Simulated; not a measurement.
# SrAlGe: the cost of one run

Computed with an electronic-structure code (DFT PBE, scalar-relativistic, plane waves, PAW, unless a step's input says otherwise).

## 1. The starting structure

The structure is trigonal, space group P-3m1 (No. 164). The conventional cell has a = 4.228 Å, b = 4.228 Å, c = 27.471 Å, α = 90.00°, β = 90.00°, γ = 120.00°. Around Sr (site symmetry 3m) lie 3 Ge at 3.19 Å. Around Ge (site symmetry 3m) lie 4 Al at 2.56 to 2.61 Å. Al (site symmetry 3m) has 4 Ge at 2.56 to 2.61 Å as nearest neighbours.

Coordinates:

```cif
data_structure
_symmetry_space_group_name_H-M 'P 1'
_symmetry_Int_Tables_number 1
_cell_length_a 4.2280
_cell_length_b 4.2280
_cell_length_c 27.4707
_cell_angle_alpha 90.000
_cell_angle_beta 90.000
_cell_angle_gamma 120.000
_cell_volume 425.27
loop_
_atom_site_label
_atom_site_type_symbol
_atom_site_fract_x
_atom_site_fract_y
_atom_site_fract_z
_atom_site_occupancy
Sr1 Sr 0.00000 0.00000 0.36402 1
Ge1 Ge 0.33333 0.66667 0.43855 1
Al1 Al 0.66667 0.33333 0.46631 1
Al2 Al 0.33333 0.66667 0.53369 1
Ge2 Ge 0.66667 0.33333 0.56145 1
Sr2 Sr 0.00000 0.00000 0.63598 1
```

Slab cut from the bulk at the bulk's listed lattice constants, lower half held.

## 2. Relaxing the atoms

The input, input.yaml:

```yaml
crystal:
  lattice:
    - [4.22796352, 0.0, 0.0]
    - [-2.11398176, 3.66152381, 0.0]
    - [0.0, 0.0, 27.4707447414]
  atoms:
    - { symbol: Sr, position: [0.0, 0.0, 0.364023622] }
    - { symbol: Ge, position: [0.33333333, 0.66666666, 0.4385517829] }
    - { symbol: Al, position: [0.66666667, 0.33333334, 0.466310313] }
    - { symbol: Al, position: [0.33333333, 0.66666666, 0.533689687] }
    - { symbol: Ge, position: [0.66666667, 0.33333334, 0.5614482171] }
    - { symbol: Sr, position: [0.0, 0.0, 0.635976378] }
basis:
  ecutwfc: 420
  fft_grid_basis: typed
kpoints:
  mp_grid: { grid: [9, 9, 1] }
hamiltonian:
  xc: pbe
scf:
  occupations: { method: gaussian, width: 0.1 }
output:
  forces: true
  eigenvalues: true
efield:
  axis: 3
  dipole_correction: true
  ramp_width: 0.04
relax:
  adjacent_minimum: "off"
  f_tol: 0.04
  max_steps: 40
  constraints: [{ sites: [0, 1, 2] }]
```

On the command line:

```sh
$ dft run input.yaml --threads 1 --pin off --max-ram 2211MiB --backend cpu --events-out ev --progress --plain --runs-dir out
```

What time and memory should one allow on 1 thread of Intel Xeon Platinum 8488C (Sapphire Rapids), shared host?

About 34 s, with a peak of 0.63 GiB.
